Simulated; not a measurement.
**AlBGeH (quartet): trial inputs and their diagnosis at distance Al1–H4 = 3.526 Å**

2 inputs are run for AlBGeH (quartet) as typed; the log has to tell whether the result can be used and what must change.

The runs use an electronic-structure code, Gaussian basis; the settings change from run to run.

20 further runs of the same task are left out: 2 for a mislabelled method, 14 that didn't finish, 4 set aside as unsound or not needed.

**1. The geometry**

The geometry derives from a PBE0/def2-TZVP stationary point (not a proven minimum). One bond is set to the value named and the two fragments are kept rigid. No spin-orbit coupling is included. The filled d shell of Ge may be among the frozen orbitals whatever the setting's name suggests; the logs give the count.

4 atoms, charge 0, spin multiplicity 4.

Atoms are counted from 1 here; the program's logs count them from 0.

Bond lengths: Al1–Ge2 2.450 Å, Al1–B3 2.202 Å, Ge2–B3 2.069 Å. Angles: Ge2–Al1–B3 52.5°, Al1–Ge2–B3 57.6°, Al1–B3–Ge2 69.9°.

**2. Input 1**

File in.yaml:

```yaml
crystal:
  periodic: [false, false, false]
  atoms:
    - {symbol: Al, position_ang: [0.000000, 0.223110, 1.688662]}
    - {symbol: Ge, position_ang: [0.000000, 0.138456, -0.759674]}
    - {symbol: B, position_ang: [0.000000, -1.568888, 0.409359]}
    - {symbol: H, position_ang: [0.000000, 0.877021, 5.153496]}
basis:
  gaussian: {orbitals: cc-pVDZ}
magnetization: {spin_polarized: false, initial_magnetization: 3}
correlation: {method: sc_nevpt2, electrons: outside_noble_gas, active_space: {window: {electrons: 5, orbitals: 5}, states: [{multiplicity: 4, weights: [1, 1]}], root: 2}}
accuracy: high
```

Run with:

```console
$ dft run in.yaml --threads 1 --pin off --events-out ev --progress --plain --max-ram 2393MiB
```

The program printed:

```text
Error: the active space averages no state 2, counted from zero
```

Run time: 0.03 s. Hardware: 1 thread of Intel Xeon 6975P-C, shared host.

**Diagnosis.** The run was refused. The root asked for lies beyond the states averaged. Cure: average more states or name a lower root.

**3. Input 2**

File in.yaml:

```yaml
crystal:
  periodic: [false, false, false]
  atoms:
    - {symbol: Al, position_ang: [0.000000, 0.223110, 1.688662]}
    - {symbol: Ge, position_ang: [0.000000, 0.138456, -0.759674]}
    - {symbol: B, position_ang: [0.000000, -1.568888, 0.409359]}
    - {symbol: H, position_ang: [0.000000, 0.877021, 5.153496]}
basis:
  gaussian: {orbitals: 6-31G}
magnetization: {spin_polarized: false, initial_magnetization: 3}
correlation: {method: fic_mrcisd_q, electrons: outside_noble_gas, active_space: {window: {electrons: 5, orbitals: 5}, states: [{multiplicity: 4, weights: []}]}}
scf: {lower_state_search: light}
```

The command is unchanged.

The program printed:

```text
Error: set 0 has no weights, but each of its states needs one positive weight
```

Run time: 0.03 s. Hardware: 1 thread of Intel Xeon 6975P-C, shared host.

What is wrong: The run was refused. The list of states asked for (weights, spin or count) can't be met. To mend it, mend what the message names.

**4. Summary**

```
input                level    ended                                                               cause    time
    1  NEVPT2(5,5)/cc-pVDZ  refused                  the root asked for lies beyond the states averaged  0.03 s
    2  MRCISD+Q(5,5)/6-31G  refused  the list of states asked for (weights, spin or count) can't be met  0.03 s
```

2 refused.
